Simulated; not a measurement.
# MnPt3: from a guess to a relaxed structure, part 2 of 2

The task: take a trial cell of MnPt3 to zero force and stress.

DFT PBE, scalar-relativistic, plane waves, PAW.

## 4. Full relaxation

The end of the coarse run is made exact in the group found at a tolerance of 0.06 Å and reduced to its primitive cell.

File input.yaml:

```yaml
crystal:
  lattice:
    - [2.6134606402, 1.5088822042, 4.1817961015]
    - [-2.6134606402, 1.5088822042, 4.1817961015]
    - [0.0, -3.0177644083, 4.1817961015]
  atoms:
    - { symbol: Mn, position: [0.5, 0.5, 0.5], spin: 4.2 }
    - { symbol: Pt, position: [0.5, 0.5, 0.0] }
    - { symbol: Pt, position: [0.0, 0.5, 0.5] }
    - { symbol: Pt, position: [0.5, 0.0, 0.5] }
basis:
  ecutwfc: 420
kpoints:
  mp_grid: { grid: [12, 12, 12] }
hamiltonian:
  xc: pbe
scf:
  occupations: { method: gaussian, width: 0.1 }
output:
  forces: true
  stress: true
  eigenvalues: true
  populations: true
magnetization:
  spin_polarized: true
relax:
  adjacent_minimum: "off"
  f_tol: 0.01
  max_steps: 80
  cell: { stress_tol: 0.05 }
```

Run with:

```console
$ dft run input.yaml --threads 4 --pin off --max-ram 8192MiB --backend cpu --events-out ev --progress --plain --runs-dir out
```

The program printed:

```text
Warning: RAYON_NUM_THREADS=4 ignored (pool sized by the plan → 4); use --threads N
Engine: dft, aarch64-unknown-linux-gnu
Pseudopotentials: kind: paw
Pseudopotential: Mn, paw, valence charge 15, recommended cutoff 420 eV (normal), Mn.paw
Pseudopotential: Pt, paw, valence charge 18, recommended cutoff 420 eV (normal), Pt.paw
Functional definition: PBE
  parameter kappa = 0.804
  parameter beta = 0.06672455060314922
  exchange = pbe_x(kappa = kappa, mu = beta*pi^2/3)
  correlation = pbe_c(beta = beta)
Crystal: 4 atoms, lattice volume = 98.943 Å³
Basis set: ecut = 420 eV, 1927 PW (Γ), exchange–correlation on 72×72×72 points (8 copies of the dense FFT grid, shifted against one another)
Bands: 44, of which v1, the nominal top of the filled ones, is band 35 counted from 1 (34 counted from 0)
Symmetry: 12 space group operations
Space group: R-3m (ITA 166), of the structure as read, at distance tolerance 4.6e-5 Å
Magnetic group: BNS 166.97 (UNI 1327), of the structure as read, at distance tolerance 4.6e-5 Å
k-points: 189 of 1728
Non-local potential: Mn, projectors of the file, l = 0: 3, l = 1: 2, l = 2: 3, l = 3: 1
Non-local potential: Pt, projectors of the file, l = 0: 3, l = 1: 2, l = 2: 2, l = 3: 1
PAW form: soft (Blöchl's): semilocal exchange-correlation on the pseudo side does not see the compensation charge
PAW one-centre angular grid: Mn, 590 points (default); XC on 64 Gauss nodes
PAW one-centre angular grid: Pt, 590 points (default); XC on 64 Gauss nodes
Initial density: superposition of atomic densities (chi_scale 0.1, normalization cell, long waves kept (reshape's long-wave potential 0.00 eV rms))
Starting moments: Σ|m| = 4.2 μB on 1 of 4 sites
Initial wavefunctions: pseudopotential atomic-orbital guess
Functional: x = pbe(κ = 0.804, μ = 0.2195149727645171), c = pbe(β = 0.06672455060314922)
SCF iter   1: F=—  HF=-41467.601120 eV  |F-HF|=—  |Δ(HF+E_count)|=         —  Δρ=7.24e-2 (↑6.55e-2 ↓7.24e-2)  dr2=2.75e1  dr2_m=6.31e-2  M=3.979 μB ∫|m|=4.119 μB  β_m=0.30  ethr=3.10e-3  ⟨swp⟩=6.1  Hψ=59414  notcnv=0  defer=6
Mixer restart at iter 1: flushing history
preconditioner: auto → none  [metal: Δε(μ)=0.001 eV  Ē_g=6.269 eV  σ=0.100 eV  W_gap=0.00  n_scr=26 (ndim 8)  ℏωp=22.7 eV  f_vac=0.183  D(μ)=7.31/eV (n_scr^D=64)  sad-step TF]
SCF iter   2: F=—  HF=-41466.022922 eV  |F-HF|=—  |Δ(HF+E_count)|=    1.58e0  Δρ=2.94e-2 (↑2.56e-2 ↓2.94e-2)  dr2=4.10e0  dr2_m=3.59e-2  M=4.249 μB ∫|m|=4.343 μB  β_m=0.37  ethr=3.10e-3  ⟨swp⟩=3.0  Hψ=33724  notcnv=0  defer=884
SCF iter   3: F=—  HF=-41465.431370 eV  |F-HF|=—  |Δ(HF+E_count)|=   5.92e-1  Δρ=1.02e-2 (↑1.02e-2 ↓8.88e-3)  dr2=1.31e-1  dr2_m=1.10e-2  M=4.371 μB ∫|m|=4.440 μB  β_m=0.43  ethr=3.10e-3  ⟨swp⟩=2.1  Hψ=28523  notcnv=0  defer=905
SCF iter   4: F=—  HF=-41465.438441 eV  |F-HF|=—  |Δ(HF+E_count)|=         —  Δρ=6.45e-3 (↑6.45e-3 ↓6.45e-3)  dr2=8.08e-2  dr2_m=3.59e-3  M=4.355 μB ∫|m|=4.447 μB  β_m=0.43  ethr=1.90e-4  ⟨swp⟩=2.3  Hψ=28643  notcnv=0  defer=919
Mixer restart at iter 4: flushing history
SCF iter   5: F=—  HF=-41465.458800 eV  |F-HF|=—  |Δ(HF+E_count)|=   2.04e-2  Δρ=6.27e-3 (↑6.27e-3 ↓3.22e-3)  dr2=8.17e-2  dr2_m=6.53e-3  M=4.409 μB ∫|m|=4.491 μB  β_m=0.36  ethr=1.17e-4  ⟨swp⟩=2.0  Hψ=28352  notcnv=0  defer=913
SCF iter   6: F=—  HF=-41465.448535 eV  |F-HF|=—  |Δ(HF+E_count)|=   1.03e-2  Δρ=3.30e-3 (↑2.51e-3 ↓3.30e-3)  dr2=1.76e-2  dr2_m=1.59e-3  M=4.379 μB ∫|m|=4.473 μB  β_m=0.43  ethr=1.17e-4  ⟨swp⟩=2.3  Hψ=27268  notcnv=0  defer=935
SCF iter   7: F=—  HF=-41465.455580 eV  |F-HF|=—  |Δ(HF+E_count)|=   7.04e-3  Δρ=1.30e-3 (↑1.16e-3 ↓1.30e-3)  dr2=3.15e-3  dr2_m=1.89e-4  M=4.387 μB ∫|m|=4.485 μB  β_m=0.40  ethr=2.55e-5  ⟨swp⟩=2.4  Hψ=26753  notcnv=0  defer=928
SCF iter   8: F=—  HF=-41465.456474 eV  |F-HF|=—  |Δ(HF+E_count)|=   8.94e-4  Δρ=4.77e-4 (↑1.73e-4 ↓4.77e-4)  dr2=1.75e-4  dr2_m=7.94e-5  M=4.395 μB ∫|m|=4.494 μB  β_m=0.53  ethr=4.56e-6  ⟨swp⟩=2.0  Hψ=25986  notcnv=0  defer=934
SCF iter   9: F=—  HF=-41465.456592 eV  |F-HF|=—  |Δ(HF+E_count)|=   1.18e-4  Δρ=9.31e-5 (↑6.31e-5 ↓9.31e-5)  dr2=3.62e-6  dr2_m=4.52e-6  M=4.395 μB ∫|m|=4.496 μB  β_m=0.62  ethr=2.54e-7  ⟨swp⟩=2.0  Hψ=22405  notcnv=0  defer=933
SCF iter  10: F=—  HF=-41465.456596 eV  |F-HF|=—  |Δ(HF+E_count)|=   4.13e-6  Δρ=4.08e-5 (↑4.08e-5 ↓1.84e-5)  dr2=9.87e-7  dr2_m=6.92e-7  M=4.395 μB ∫|m|=4.496 μB  β_m=0.77  ethr=5.25e-9  ⟨swp⟩=2.0  Hψ=28037  notcnv=0  defer=934
SCF iter  11: F=—  HF=-41465.456596 eV  |F-HF|=—  |Δ(HF+E_count)|=   1.38e-7  Δρ=9.54e-6 (↑9.54e-6 ↓9.08e-6)  dr2=5.00e-8  dr2_m=6.02e-8  M=4.395 μB ∫|m|=4.496 μB  β_m=0.78  ethr=1.43e-9  ⟨swp⟩=2.0  Hψ=20646  notcnv=0  defer=934
SCF iter  12: F=-41465.456596 eV  HF=-41465.456596 eV  |F-HF|=5.45e-8  |Δ(HF+E_count)|=   1.84e-8  Δρ=5.07e-6 (↑4.33e-6 ↓5.07e-6)  dr2=6.08e-8  dr2_m=8.75e-9  M=4.395 μB ∫|m|=4.496 μB  ethr=7.25e-11  ⟨swp⟩=9.3  Hψ=71208  notcnv=0
SCF 1 converged in 12 iterations: F = -41465.456596 eV  dr2 = 6.08e-8
relax step   1: F+E_penalty+E_count = -41465.45659597 eV  Δ(F+E_penalty+E_count) = +0.000e0 eV  max|allowed force component| = 8.415e-29 eV/Å  Δτ_max = 0.0000 Å  P = +0.121 GPa  Ω = 98.943 Å³  (12 SCF iters, dr2 threshold 1.00e-7 eV, accepted)
[... 16 lines left out ...]
relax step   2: F+E_penalty+E_count = -41465.45724981 eV  Δ(F+E_penalty+E_count) = -6.538e-4 eV  max|allowed force component| = 5.066e-29 eV/Å  Δτ_max = 0.0000 Å  P = +0.099 GPa  Ω = 99.104 Å³  energy of the carried Pulay correction = -3.121e-5 eV  (8 SCF iters, dr2 threshold 4.00e-7 eV, accepted)
[... 12 lines left out ...]
relax step   3: F+E_penalty+E_count = -41465.45725932 eV  Δ(F+E_penalty+E_count) = -9.514e-6 eV  max|allowed force component| = 2.945e-28 eV/Å  Δτ_max = 0.0000 Å  P = -0.082 GPa  Ω = 99.348 Å³  energy of the carried Pulay correction = -1.023e-4 eV  (8 SCF iters, dr2 threshold 8.69e-8 eV, accepted)
[... 11 lines left out ...]
relax step   4: F+E_penalty+E_count = -41465.45730903 eV  Δ(F+E_penalty+E_count) = -4.971e-5 eV  max|allowed force component| = 3.913e-28 eV/Å  Δτ_max = 0.0000 Å  P = +0.008 GPa  Ω = 99.265 Å³  energy of the carried Pulay correction = -7.358e-5 eV  (7 SCF iters, dr2 threshold 2.44e-8 eV, accepted)
[... 13 lines left out ...]
relax step   5: F+E_penalty+E_count = -41465.45737918 eV  Δ(F+E_penalty+E_count) = -7.014e-5 eV  max|allowed force component| = 3.092e-28 eV/Å  Δτ_max = 0.0000 Å  P = +0.007 GPa  Ω = 99.265 Å³  stress off target by 1.32e-2 GPa  SCF on the basis re-selected at this cell (its energy is not comparable with the rows above)  (8 SCF iters)
basis re-selected at this cell: Δ(F+E_penalty+E_count) = -7.014e-5 eV, ΔP = -0.000 GPa vs the last step (what re-selecting the basis moved, of the pressure what is left beyond the Pulay correction that the steps carried, after the strain that the cell walked since its last selection, with what the two solves' SCF thresholds leave and, on support functions, any second-order correction that the steps lacked; it is no measure of the basis error at this ecutwfc). This SCF's stress stands 1.32e-2 GPa from its target on what of the cell is left free (relax.cell.stress_tol is 5.00e-2 GPa) and its largest allowed force component is 3.09e-28 eV/Å (relax.f_tol is 1.00e-2 eV/Å): within both
SCF converged after 8 iterations
Magnetization: 4.4151 μB (36.7076 up, 32.2924 down)
Absolute magnetization: 4.5236 μB (∫|ρ↑−ρ↓|, with the PAW one-centre terms)
Spin contamination: 0.1874 ħ² per cell (⟨S²⟩ above its minimum at these occupations)
Per-site moments (μB) at R_I (Å): [(3.865391270784654, 1.0669530320859968), (0.06128315625221339, 1.0669530320859972), (0.06128315625221333, 1.0669530320859968), (0.061283156252213235, 1.0669530320859968)]
Free energy (F): -41465.457379 eV
Harris-Foulkes:  -41465.457379 eV  (|F-HF|=7.28e-12)
Internal energy: -41465.440817 eV  (E = F + TS)
E sigma→0 (E₀):  -41465.449098 eV
Entropy (-TS):   -0.016562 eV (-4.141 meV/atom)
Fermi energy:    10.233945 eV
--- Per-component energies (eV) ---
  E_band       = -1350.752716
  E_kinetic    = 2212.110118
  E_local      = -10910.038589  (includes V_loc(G=0)·N_el)
  E_nonlocal   = 849.169778
  E_hartree    = 4359.697684
  E_xc         = -894.327760
  E_vxc        = -1047.145939  (∫ρ·V_xc dr)
  E_paw        = -29667.602385  (= ΣΔE_a)
  E_vpaw       = -1174.243982  (= ΣTr[D̂ρ^β])
  E_aug_tail   = 0.000580  (compensation charges beyond the density's cutoff)
  E_ewald      = -7414.450243
  E_smearing   = -0.016562  (= −TS)
  E_closure    = -0.000000  (closes the sum)
  Σ components = -41465.457379   (vs F -41465.457379, Δ=0.00e0)
--- Forces (eV/Å), atoms counted from 1 ---
  atom   1  Mn    -0.00000000     0.00000000     0.00000000
  atom   2  Pt    -0.00000000     0.00000000     0.00000000
  atom   3  Pt     0.00000000     0.00000000     0.00000000
  atom   4  Pt     0.00000000     0.00000000    -0.00000000
  max |Σ_I F_I| component: 3.79e-28 eV/Å
--- Stress (GPa, compression-positive) ---
        0.013175      -0.000000      -0.000000
       -0.000000       0.013175      -0.000000
       -0.000000      -0.000000      -0.004315
  P = ⅓ Tr σ = 0.0073 GPa (0.073 kbar)
--- Band table (eV; the first three rows and the last of 378) ---
  k-point 0 ↑: bands = ["-87.3243", "-87.2842", "-87.2842", "-71.1996", "-42.2215", "-41.7647", "-41.7647", "-41.4342", "-41.4203", "-41.4203", "-41.2885", "-41.2885", "-41.2356", "-39.9510", "-39.9510", "-39.8404", "2.1822", "5.0770", "5.2090", "5.2090", "5.7358", "6.3250", "6.3250", "6.9179", "6.9179", "7.0722", "8.8199", "8.9018", "8.9018", "9.9178", "9.9178", "9.9241", "10.0381", "10.0381", "11.0317", "11.0317", "11.9100", "12.2814", "13.5822", "13.5822", "14.1182", "16.7513", "16.7513", "17.8853"]
[... 3 lines left out ...]
--- Relaxed structure (4 steps of the walk, 4 accepted, 1 SCFs on fresh bases) ---
  F+E_penalty+E_count = -41465.45737918 eV   max|allowed force component| = 3.092e-28 eV/Å   (the final SCF, on the basis selected at the relaxed cell)
  cell:  # Å, volume = 99.2648 Å³
    - [2.6108271082073014, 1.5073617337478125, 4.203862993494776]
    - [-2.6108271082073014, 1.5073617337478125, 4.203862993494776]
    - [7.156681959492133e-34, -3.014723467445361, 4.203862993512799]
  atoms:
    - { symbol: Mn, position: [0.49999999999999994, 0.49999999999999994, 0.5] }
    - { symbol: Pt, position: [0.5, 0.5, 0.0] }
    - { symbol: Pt, position: [5.551115123125783e-17, 0.5, 0.5000000000000001] }
    - { symbol: Pt, position: [0.5, 5.551115123125783e-17, 0.5000000000000001] }
--- Löwdin populations: 4 sites ---
  site symbol       q [e]    m [muB]
     0     Mn     14.2287     4.2241
     1     Pt     18.1424     0.0547
     2     Pt     18.1424     0.0547
     3     Pt     18.1424     0.0547
  spilling = 0.004987 (of n_electrons = 69.000000)
```

It took 2.5 min on 4 threads of Arm Neoverse V1, shared host; peak memory 1.3 GiB.

The steps of the relaxation:

| step | energy from step 1 (eV/cell) | largest force component (eV/Å) | pressure (GPa) | volume (Å³) |
| --- | --- | --- | --- | --- |
| 1 | 0.0000 | 0.0000 | 0.12 | 98.94 |
| 2 | -0.0007 | 0.0000 | 0.10 | 99.10 |
| 3 | -0.0007 | 0.0000 | -0.08 | 99.35 |
| 4 | -0.0007 | 0.0000 | 0.01 | 99.26 |
| 5 | -0.0008 | 0.0000 | 0.01 | 99.26 |

Step 1 is the start. Step 5 repeats the geometry before it on a plane-wave basis chosen anew for that cell, so its energy need not be comparable with the rows above.

Lengths and angles in the start's conventional setting:

|  | before | after | change |
| --- | --- | --- | --- |
| a (Å) | 5.227 | 5.222 | -0.1 % |
| b (Å) | 5.227 | 5.222 | -0.1 % |
| c (Å) | 12.545 | 12.612 | +0.5 % |
| volume (Å³/atom) | 24.74 | 24.82 | +0.3 % |
| shortest distance (Å) | 2.578 | 2.587 | +0.3 % |
| space group (0.01 Å) | R-3m | R-3m | same |

The run keeps the 12 symmetry operations of the start, so it could not have lowered the symmetry.

By site:

```
atom  moment in the atom's sphere (μB)  Löwdin electrons
 Mn1                              3.87             14.23
 Pt2                              0.06             18.14
 Pt3                              0.06             18.14
 Pt4                              0.06             18.14
```

The Löwdin counts miss 0.34 of the 69 electrons, which the atomic orbitals do not span, so they are no charges.

## 5. What came out

What follows sums up all 2 parts. Changes of volume or cell count from the first structure of part 1.

```
                              quantity                                                                        value
symmetry at the end (tolerance 0.05 Å)                                                   space group R-3m (No. 166)
                     conventional cell  a = 5.222 Å, b = 5.222 Å, c = 12.612 Å, α = 90.00°, β = 90.00°, γ = 120.00°
                                volume                                                                24.82 Å³/atom
              energy over the elements                                                                +0.62 eV/atom
                       gap on the mesh                                                                 none (metal)
                          total moment                                                                 4.42 μB/cell
```

**Reading.** The space group R-3m (No. 166) is kept, and the volume per atom grows by 39.5 % from the first guess. The formation energy is positive, so the separate elements lie lower. No finished test with a distortion of lower symmetry is shown, so the end may be a saddle point. Spin-orbit coupling is left out for Pt. Other magnetic orders were not searched.
